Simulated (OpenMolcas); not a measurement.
# C3H12InP (SMILES C[In-](C)(C)[PH3+]), step by step, part 2 of 3

OpenMolcas 26.06. The steps go on from the part before.

### 5 The energy along one coordinate at SC-NEVPT2(2,2)/ANO-RCC-VDZ (DKH2, RICD fitting, pt2 variant SC-NEVPT2) (run 4)

File step4.input:

```
>>> EXPORT MOLCAS_PRINT=2
>>> COPY $CurrDir/step2.RasOrb $Project.RasOrb
>>> ForEach K in (1, 2, 3, 4, 5, 6, 7, 8, 9)
&GATEWAY
COORD=$CurrDir/point$K.xyz
BASIS=ANO-RCC-VDZ
GROUP=NoSym
RICD
&SEWARD
&RASSCF
FILEORB=$Project.RasOrb
SPIN=1
NACTEL=2 0 0
INACTIVE=46
RAS2=2
ORBLISTING=Nothing
ORBAPPEAR=Compact
&CASPT2
SC-NEVPT2
FROZEN=26
>>> EndDo
```

On the command line:

```bash
$ export MOLCAS_MEM=1860
$ pymolcas step4.input > step4.log
```

Log:

```text
--- Start Module: gateway ---

                                              &GATEWAY

                       available to each process: 1.9 GB of memory, 1 thread

++    Symmetry information:
      ---------------------

                    Character Table for C1

                             E
                    a        1  x, y, xy, Rz, z, xz, Ry, yz, Rx, I
--

++    Basis set information:
      ----------------------

      Basis set label: C.ANO-RCC...3S2P.

      Electronic valence basis set:
      ------------------
      Associated Effective Charge   6.000000 au
      Associated Actual Charge      6.000000 au
      Nuclear Model: Point charge

      Shell  nPrim  nBasis  Cartesian Spherical Contaminant
         s      14       3        X
         p       9       2        X

      Basis set label: IN.ANO-RCC...6S5P2D.

      Electronic valence basis set:
      ------------------
      Associated Effective Charge  49.000000 au
      Associated Actual Charge     49.000000 au
      Nuclear Model: Point charge

      Shell  nPrim  nBasis  Cartesian Spherical Contaminant
         s      22       6        X
         p      19       5        X
         d      13       2                 X

      Basis set label: C.ANO-RCC...3S2P.

      Electronic valence basis set:
      ------------------
      Associated Effective Charge   6.000000 au
      Associated Actual Charge      6.000000 au
      Nuclear Model: Point charge

      Shell  nPrim  nBasis  Cartesian Spherical Contaminant
         s      14       3        X
         p       9       2        X

      Basis set label: P.ANO-RCC...4S3P.

      Electronic valence basis set:
      ------------------
      Associated Effective Charge  15.000000 au
      Associated Actual Charge     15.000000 au
      Nuclear Model: Point charge

      Shell  nPrim  nBasis  Cartesian Spherical Contaminant
         s      17       4        X
         p      12       3        X

      Basis set label: H.ANO-RCC...2S.

      Electronic valence basis set:
      ------------------
      Associated Effective Charge   1.000000 au
      Associated Actual Charge      1.000000 au
      Nuclear Model: Point charge

      Shell  nPrim  nBasis  Cartesian Spherical Contaminant
         s       8       2        X
--

++    Molecular structure info:
      -------------------------

                    ************************************************
                    **** Cartesian Coordinates / bohr, angstrom ****
                    ************************************************

     Center  Label                x              y              z                     x              y              z
        1      C1              -1.406977       2.104238      -3.664517             -0.744540       1.113515      -1.939179
        2      IN2              0.707513      -0.016053      -0.848882              0.374400      -0.008495      -0.449209
        3      C3               4.026477       1.689803       0.874189              2.130720       0.894205       0.462601
[... 13 lines of this table left out ...]
       17      H17             -2.150452       0.256256       5.716140             -1.137970       0.135605       3.024851

                    *************************************************
                    **** InterNuclear Distances / bohr, angstrom ****
                    *************************************************

     Atom centers         bohr        angstrom
    9 H9        3 C3      2.063376        1.091892
   12 H12       4 C4
    8 H8        1 C1      2.063408        1.091909
   10 H10       3 C3
    7 H7        1 C1      2.063447        1.091929
   14 H14       4 C4
   11 H11       3 C3      2.065499        1.093015
    6 H6        1 C1      2.065537        1.093035
   13 H13       4 C4
   15 H15       5 P5      2.403731        1.272000
   16 H16       5 P5      2.670342        1.413084
   17 H17       5 P5      2.670429        1.413130
   11 H11      10 H10     3.334485        1.764533
    7 H7        6 H6      3.334512        1.764548
   11 H11       9 H9
   14 H14      13 H13
    8 H8        6 H6      3.334539        1.764562
   13 H13      12 H12     3.334586        1.764587
   10 H10       9 H9      3.355239        1.775516
    8 H8        7 H7      3.355297        1.775547
   14 H14      12 H12
   17 H17      15 H15     3.792306        2.006802
   16 H16      15 H15     3.792370        2.006836
   17 H17      16 H16     3.987453        2.110069
    3 C3        2 IN2     4.110275        2.175064
    4 C4        2 IN2
    2 IN2       1 C1      4.110293        2.175073
   11 H11       2 IN2     5.183451        2.742964
   13 H13       2 IN2     5.183542        2.743012
[... 5 lines of this table left out ...]
    8 H8        2 IN2     5.229248        2.767199
   14 H14       2 IN2
    5 P5        2 IN2     5.431502        2.874227
--

            Nuclear Potential Energy            599.42003021 au

--- Stop Module: gateway /rc=_RC_ALL_IS_WELL_ ---
--- Module gateway spent 4 seconds ---

--- Start Module: seward ---

                                              &SEWARD

                       available to each process: 1.9 GB of memory, 1 thread

[... 122 lines left out ...]
                                         RASSCF iterations: Energy and convergence statistics
[... 23 lines left out ...]
      conf/sym  11     Coeff  Weight
[... 24 lines left out ...]
      Final state energy(ies):
[... 119 lines left out ...]
      Spin density orbitals for root   1 are written to the SPDORB.1 file
[... 93 lines left out ...]
      Reference energy:       -6339.1598027707
[... 16 lines left out ...]
      Total energy:           -6339.5379212250
[... 302 lines left out ...]
      Convergence after 11 iterations
[... 16 lines left out ...]
      Natural orbitals and occupation numbers for root  1
[... 23 lines left out ...]
::    RASSCF root number  1 Total energy:  -6339.17448781
[... 128 lines left out ...]
 ###    WARNING: User changed nr of frozen orbitals.                         ###
[... 84 lines left out ...]
      Total energy:           -6339.5534115416
[... 15 lines left out ...]
      Reference weight:           0.85898
[... 306 lines left out ...]
      Note: transformation to natural orbitals
[... 12 lines left out ...]
      *                                                    Final results                                                     *
[... 20 lines left out ...]
      Von Neumann Entropy (Root   1) =  0.13884
[... 174 lines left out ...]
      Imaginary shift                            0.00
[... 40 lines left out ...]
      Reference weight:           0.85844
[... 27 lines left out ...]
::    SC-NEVPT2 Root  1     Total energy:  -6339.55151482
[... 295 lines left out ...]
      printout of CI-coefficients larger than  0.05 for root  1
[... 12 lines left out ...]
++    Final optimization conditions:
[... 51 lines left out ...]
      Dipole Moment (debye):
[... 158 lines left out ...]
 Compute H0 matrices for state    1
[... 29 lines left out ...]
  FINAL SC-NEVPT2 RESULT:
[... 225 lines left out ...]
      Nuclear repulsion energy =  595.62515450
[... 91 lines left out ...]
      energy=   -6339.124770
[... 15 lines left out ...]
      RASSCF energy for state  1                  -6339.12476963
[... 130 lines left out ...]
      Natural orbitals for root   1 are written to the RASORB.1 file
[... 92 lines left out ...]
  FINAL PC-NEVPT2 RESULT:
[... 15 lines left out ...]
      Reference energy:       -6339.1247696320
[... 293 lines left out ...]
                                         RASSCF iterations: Energy and convergence statistics
[... 23 lines left out ...]
      conf/sym  11     Coeff  Weight
[... 24 lines left out ...]
      Final state energy(ies):
[... 121 lines left out ...]
      Spin density orbitals for root   1 are written to the SPDORB.1 file
[... 93 lines left out ...]
      Reference energy:       -6339.0942396974
[... 16 lines left out ...]
      Total energy:           -6339.4736720853
[... 300 lines left out ...]
      Convergence after 13 iterations
[... 16 lines left out ...]
      Natural orbitals and occupation numbers for root  1
[... 23 lines left out ...]
::    RASSCF root number  1 Total energy:  -6339.07324648
[... 130 lines left out ...]
 ###    WARNING: User changed nr of frozen orbitals.                         ###
[... 84 lines left out ...]
      Total energy:           -6339.4517966785
[... 15 lines left out ...]
      Reference weight:           0.85778
[... 305 lines left out ...]
      Note: transformation to natural orbitals
[... 12 lines left out ...]
      *                                                    Final results                                                     *
[... 20 lines left out ...]
      Von Neumann Entropy (Root   1) =  0.94974
[... 175 lines left out ...]
      Imaginary shift                            0.00
[... 40 lines left out ...]
      Reference weight:           0.85804
[... 27 lines left out ...]
::    SC-NEVPT2 Root  1     Total energy:  -6339.44097909
[... 294 lines left out ...]
      printout of CI-coefficients larger than  0.05 for root  1
[... 12 lines left out ...]
++    Final optimization conditions:
[... 51 lines left out ...]
      Dipole Moment (debye):
[... 63 lines left out ...]
      NBO located      1.000 non-bonded electrons on atom IN2
      NBO located      1.000 non-bonded electrons on atom IN2
      NBO located      1.000 non-bonded electrons on atom IN2
      NBO located      1.000 non-bonded electrons on atom IN2
      NBO located      1.000 non-bonded electrons on atom IN2
      NBO located      0.997 non-bonded electrons on atom C3
      NBO located      0.994 non-bonded electrons on atom C4
      NBO located      1.016 non-bonded electrons on atom C4
      NBO located      1.014 non-bonded electrons on atom P5
      NBO located      1.000 non-bonded electrons on atom P5
      NBO located      1.000 non-bonded electrons on atom P5
      NBO located      0.999 non-bonded electrons on atom P5
      NBO located      0.999 non-bonded electrons on atom P5
      The remaining   17.315 electrons are to be considered as diffuse
--

--

      Average orbitals are written to the RASORB file
      Natural orbitals for root   1 are written to the RASORB.1 file
      Spin density orbitals for root   1 are written to the SPDORB.1 file

--- Stop Module: rasscf /rc=_RC_ALL_IS_WELL_ ---
--- Module rasscf spent 4 seconds ---

--- Start Module: caspt2 ---

                                              &CASPT2

                       available to each process: 1.9 GB of memory, 1 thread

 ###############################################################################
 ###    WARNING: User changed nr of frozen orbitals.                         ###
 ###############################################################################

++    Wave function specifications:
      -----------------------------

      Number of closed shell electrons          40
      Number of electrons in active shells       2
      Max number of holes in RAS1 space          0
      Max number of electrons in RAS3 space      0
      Number of inactive orbitals               20
      Number of active orbitals                  2
      Number of secondary orbitals              47
      Spin quantum number                      0.0
      State symmetry                             1
      Number of CSFs                             3
      Number of CASSCF root(s) available         1
      NEVPT2 state passed to geometry opt.       1
      A file JOBMIX will be created
      This is a CASSCF or RASSCF reference function
--

++    Orbital specifications:
      -----------------------

      Symmetry species                           1
                                                 a
      Frozen orbitals                           26
      Inactive orbitals                         20
      Active orbitals                            2
      Secondary orbitals                        47
      Deleted orbitals                           0
      Number of basis functions                 95
--

++    NEVPT2 specifications:
      ----------------------

      Type of calculation                        SS-NEVPT2
      Internal contraction for energies          partially and strongly contracted
                                                 (PC-NEVPT2 and SC-NEVPT2)
      Denominator threshold for SC-NEVPT2        1.00E-09
      Fock operator                              state-specific
      0th-order Hamiltonian                      DYALL
      IPEA shift                                 0.00
      Real shift                                 0.00
      Imaginary shift                            0.00
      The input orbitals will be transformed to quasi-canonical
--

--------------------------------------------------------------------------------
 Estimated memory requirements:
  POLY3 :                   250070
  RHS:                      742804
  SIGMA :                   723760
  PRPCTL:                        0
 Available workspace:    232486788

++ NEVPT2 computation for group   1

********************************************************************************
 Multi-State initialization phase begins for group   1
--------------------------------------------------------------------------------
********************************************************************************
 Compute H0 matrices for state    1
--------------------------------------------------------------------------------
--------------------------------------------------------------------------------
 H0 matrices have been computed.

********************************************************************************
  NEVPT2 EQUATION SOLUTION
--------------------------------------------------------------------------------

  Total nr of NEVPT2 parameters:
   Before reduction:      581571
   After  reduction:      573462

 Variance of |WF0>:       0.9459030378
-----------------------------------------------------------------------------------------------------------------------------

  FINAL PC-NEVPT2 RESULT:

      Reference energy:       -6339.0605958427
      E2 (Non-variational):      -0.3772828616
      E2 (Variational):          -0.3772828616
      Total energy:           -6339.4378787043
      Residual norm:              0.0000000000
      Reference weight:           0.85820

      Contributions to the PC-NEVPT2 correlation energy
      Active & Virtual Only:         -0.0000040184
      One Inactive Excited:          -0.0095184883
      Two Inactive Excited:          -0.3677603548

  FINAL SC-NEVPT2 RESULT:

      Reference energy:       -6339.0605958427
      E2 (Non-variational):      -0.3772775721
      E2 (Variational):          -0.3772775721
      Total energy:           -6339.4378734148
      Residual norm:              0.0000000000
      Reference weight:           0.85821

      Contributions to the SC-NEVPT2 correlation energy
      Active & Virtual only:         -0.0000040595
      One Inactive Excited:          -0.0095131822
      Two Inactive Excited:          -0.3677603304

   (Skip denominator check etc. with SC-NEVPT2 wavefunction)

   (Skipping property calculation,
    use PROP keyword to activate)
--

  Total SC-NEVPT2 energies:
::    SC-NEVPT2 Root  1     Total energy:  -6339.43787341

  A NEW JOBIPH FILE NAMED 'JOBMIX' IS PREPARED.
********************************************************************************
--- Stop Module: caspt2 /rc=_RC_ALL_IS_WELL_ ---

>>> END FOREACH

.##################.
.# Happy landing! #.
.##################.

    Timing: Wall=120.16 User=109.95 System=9.85
```

Run time: 2 min. Hardware: 1 thread of Arm Neoverse V1, shared host; peak memory 0.33 GiB.

The scan, from its lowest point:

| H15–P5 (Å) | energy (kJ/mol) |
| --- | --- |
| 1.272 | 40.6 |
| 1.413 | 0.0 |
| 1.554 | 4.9 |
| 1.766 | 50.0 |
| 2.049 | 127.8 |
| 2.402 | 209.3 |
| 2.826 | 266.9 |
| 3.391 | 295.1 |
| 4.239 | 303.3 |

(Continued in part 3 of 3.)
